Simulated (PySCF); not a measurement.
# One shape, several levels: triplet C2H5GeN

Wanted: a comparison of 6 runs (U-r2SCAN/def2-SVP, U-wB97X/def2-SVP, UB3LYP/def2-SVP, UCAM-B3LYP/def2-SVP, UM06-L/def2-SVP, UTPSS/def2-SVP) of triplet C2H5GeN. Input form: a Python script.

The calculation is run with PySCF 2.14.0.

1 further run of the same task is left out (set aside as unsound or not needed).

## Step 1: The molecule

C2H5GeN has 9 atoms, charge 0, and is taken as a triplet. As SMILES of the parent species, `C1=[N][GeH2][CH2]1`. Geometry: relaxed at PBE0-D4/def2-TZVP. That shape belongs to the parent species and isn't relaxed for this state.

Bond lengths: C1–N2 1.278 Å, N2–Ge3 1.910 Å, C1–C4 1.512 Å, Ge3–C4 1.983 Å, C1–H5 1.098 Å, Ge3–H6 1.538 Å, Ge3–H7 1.538 Å, C4–H8 1.092 Å, C4–H9 1.092 Å. Some angles: C1–N2–Ge3 89.9°, N2–C1–C4 114.8°, N2–Ge3–C4 74.4°, C1–C4–Ge3 80.9°, N2–C1–H5 121.7°, C4–C1–H5 123.5°, N2–Ge3–H6 115.0°, N2–Ge3–H7 115.0°, C4–Ge3–H6 118.6°, C4–Ge3–H7 118.6°.

## Step 2: A single-point energy at U-r2SCAN/def2-SVP (run 1)

Contents of job.py:

```python
from pyscf import gto, dft

system = gto.M(
    atom='''
C       -0.186800      -0.549700      -1.075100
N        1.035900      -0.182500      -1.141500
Ge       0.903900       0.560600       0.613000
C       -0.885400      -0.197100       0.218500
H       -0.675600      -1.079500      -1.903400
H        1.056500       2.089100       0.684100
H        1.776000      -0.127000       1.676700
H       -1.720500       0.497400       0.107000
H       -1.215600      -1.057700       0.803700
''',
    verbose=3,
    max_memory=1860,
    spin=2,
    basis='def2-svp',
)

calc0 = dft.UKS(system, xc='r2scan')
calc0.conv_tol = 1e-10
calc0.grids.level = 5
calc0.kernel()
if not calc0.converged:
    calc0 = calc0.newton().run(calc0.mo_coeff, calc0.mo_occ)

e_tot = calc0.e_tot
print('E(%s) = %.9f' % ('R2SCAN', e_tot))
```

Launch:

```sh
OMP_NUM_THREADS=1 python job.py
```

Output:

```text
WARN: HOMO -0.102529483751359 >= LUMO -0.298084384392277

WARN: HOMO -0.0329573532294973 >= LUMO -0.125989136590398

WARN: HOMO -0.0914678974922176 >= LUMO -0.20300195552525

WARN: HOMO -0.0632238782039556 >= LUMO -0.182102655837623

WARN: HOMO -0.0669315853396215 >= LUMO -0.176191597271129

WARN: HOMO -0.0664754437300106 >= LUMO -0.172047825857828

WARN: HOMO -0.0668322959269845 >= LUMO -0.172406891882479

WARN: HOMO -0.0671813788389954 >= LUMO -0.17125082435639

WARN: HOMO -0.0674901564779606 >= LUMO -0.171499789269889

WARN: HOMO -0.067402635412706 >= LUMO -0.171311125316626

WARN: HOMO -0.0674437442245939 >= LUMO -0.171359848879249

WARN: HOMO -0.0674442526942527 >= LUMO -0.171361833218373

WARN: HOMO -0.0674477925855075 >= LUMO -0.171363714068114

WARN: HOMO -0.0674472073711199 >= LUMO -0.17136400758051

WARN: HOMO -0.0674482738812801 >= LUMO -0.171364519587039

converged SCF energy = -2210.33505486154  <S^2> = 2.0097525  2S+1 = 3.0064946
E(R2SCAN) = -2210.335054862
```

Wall time 86 s (1 thread of Intel Xeon Platinum 8259CL at 2.50GHz (Skylake/Cascade Lake), shared host); peak memory 0.56 GiB.

## Step 3: The energy at U-wB97X/def2-SVP (run 2)

Contents of input.py:

```python
from pyscf import gto, dft

system = gto.M(
    atom='''
C     -0.353001    -1.038782    -2.031645
N      1.957567    -0.344875    -2.157122
Ge     1.708123     1.059380     1.158402
C     -1.673164    -0.372465     0.412905
H     -1.276699    -2.039959    -3.596905
H      1.996496     3.947827     1.292762
H      3.356154    -0.239995     3.168504
H     -3.251274     0.939950     0.202201
H     -2.297151    -1.998763     1.518773
''',
    basis='def2-svp',
    charge=0,
    unit='bohr',
    spin=2,
    max_memory=1860,
    verbose=3,
)

mf = dft.UKS(system, xc='wb97x')
mf.conv_tol = 1e-10
mf.grids.level = 5
mf.kernel()
if not mf.converged:
    mf = mf.newton().run(mf.mo_coeff, mf.mo_occ)

e_final = mf.e_tot
print('E(%s) = %.9f' % ('WB97X', e_final))
```

Launch:

```sh
OMP_NUM_THREADS=1 python input.py
```

Output:

```text
WARN: HOMO -0.0372436220424657 >= LUMO -0.27901047165527

converged SCF energy = -2210.42161425265  <S^2> = 2.0082155  2S+1 = 3.005472
E(WB97X) = -2210.421614253
```

Run time: 78 s. Hardware: 1 thread of Intel Xeon Platinum 8259CL at 2.50GHz (Skylake/Cascade Lake), shared host; peak memory 0.54 GiB.

Run 3 isn't shown in full; the table further down has it.

## Step 4: A single-point energy at UCAM-B3LYP/def2-SVP (run 4)

Contents of calc.py:

```python
from pyscf import gto, dft

mol = gto.M(
    atom='''
C       -0.186800      -0.549700      -1.075100
N        1.035900      -0.182500      -1.141500
Ge       0.903900       0.560600       0.613000
C       -0.885400      -0.197100       0.218500
H       -0.675600      -1.079500      -1.903400
H        1.056500       2.089100       0.684100
H        1.776000      -0.127000       1.676700
H       -1.720500       0.497400       0.107000
H       -1.215600      -1.057700       0.803700
''',
    max_memory=1860,
    verbose=4,
    basis='def2-svp',
    spin=2,
)

calc0 = dft.UKS(mol)
calc0.xc = 'cam-b3lyp'
calc0.grids.level = 5
calc0.conv_tol = 1e-10
calc0.kernel()
if not calc0.converged:
    calc0 = calc0.newton().run(calc0.mo_coeff, calc0.mo_occ)

energy = calc0.e_tot
print('E = %.10f Eh' % energy)
```

Launch:

```sh
OMP_NUM_THREADS=1 python calc.py
```

Output:

```text
PySCF version 2.14.0

[... 58 lines left out ...]
WARN: HOMO -0.0588683512404491 >= LUMO -0.286472029620433
[... 62 lines left out ...]
converged SCF energy = -2210.46021871267  <S^2> = 2.0073558  2S+1 = 3.0048999
E = -2210.4602187127 Eh
```

Run time: 75 s. Hardware: 1 thread of Intel Xeon Platinum 8259CL at 2.50GHz (Skylake/Cascade Lake), shared host; peak memory 0.54 GiB.

Run 5 isn't shown in full; the table further down has it.

## Step 5: A single-point energy at UTPSS/def2-SVP (run 6)

Contents of calc.py:

```python
from pyscf import gto, dft

mol = gto.M(
    atom='''
C   -0.186800  -0.549700  -1.075100
N    1.035900  -0.182500  -1.141500
Ge   0.903900   0.560600   0.613000
C   -0.885400  -0.197100   0.218500
H   -0.675600  -1.079500  -1.903400
H    1.056500   2.089100   0.684100
H    1.776000  -0.127000   1.676700
H   -1.720500   0.497400   0.107000
H   -1.215600  -1.057700   0.803700
''',
    verbose=4,
    basis='def2-svp',
    max_memory=1860,
    spin=2,
)

ks = dft.UKS(mol, xc='tpss')
ks.conv_tol = 1e-10
ks.grids.level = 5
ks.kernel()
if not ks.converged:
    ks = ks.newton().run(ks.mo_coeff, ks.mo_occ)

energy = ks.e_tot
print('Final energy', energy)
```

Launch:

```sh
OMP_NUM_THREADS=1 python calc.py
```

Output:

```text
PySCF version 2.14.0

[... 65 lines left out ...]
[... the frontier-level lines of each cycle are left out ...]
[... 11 lines left out ...]
[... 11 lines left out ...]
[... 11 lines left out ...]
[... 11 lines left out ...]
[... 11 lines left out ...]
[... 1 line left out ...]
cycle= 12 E= -2210.42576857357  delta_E= -1.55e-09  |g|= 1.85e-05  |ddm|= 9.09e-05


cycle= 13 E= -2210.42576857378  delta_E= -2.07e-10  |g|= 5.66e-06  |ddm|= 3.27e-05


cycle= 14 E= -2210.42576857381  delta_E= -3.09e-11  |g|= 2.19e-06  |ddm|= 1.02e-05


Extra cycle  E= -2210.4257685738  delta_E= 6.82e-12  |g|= 2.96e-06  |ddm|= 7.88e-06
converged SCF energy = -2210.4257685738  <S^2> = 2.0063236  2S+1 = 3.0042128
Final energy -2210.4257685738016
```

It took 86 s on 1 thread of Intel Xeon Platinum 8259CL at 2.50GHz (Skylake/Cascade Lake), shared host; peak memory 0.56 GiB.

## Step 6: Overview of the runs

| run | level | energy (Eh) | dipole moment (D) | HOMO energy (eV) | ⟨S²⟩ | wall time |
| --- | --- | --- | --- | --- | --- | --- |
| 1 | U-r2SCAN/def2-SVP | -2210.335055 | 1.89 | -1.84 | 2.010 | 86 s |
| 2 | U-wB97X/def2-SVP | -2210.421614 | 2.00 | -5.12 | 2.008 | 78 s |
| 3 | UB3LYP/def2-SVP | -2210.460515 | 1.90 | -2.51 | 2.007 | 49 s |
| 4 | UCAM-B3LYP/def2-SVP | -2210.460219 | 1.95 | -4.12 | 2.007 | 75 s |
| 5 | UM06-L/def2-SVP | -2210.344747 | 1.97 | -1.62 | 2.010 | 78 s |
| 6 | UTPSS/def2-SVP | -2210.425769 | 1.83 | -1.60 | 2.006 | 86 s |

## Step 7: Summary of results

| quantity | value |
| --- | --- |
| run 6: total energy | -2210.42577 Eh |
| run 6: dipole moment | 1.83 D |
| run 6: HOMO energy (highest over α and β) | -1.60 eV |
| run 6: ⟨S²⟩ | 2.006 |

The dipole moment (its size) runs from 1.83 D (UTPSS/def2-SVP) to 2.00 D (U-wB97X/def2-SVP). Totals of different functionals can't be ranked against each other. All runs together took 7.6 min, the longest 86 s.
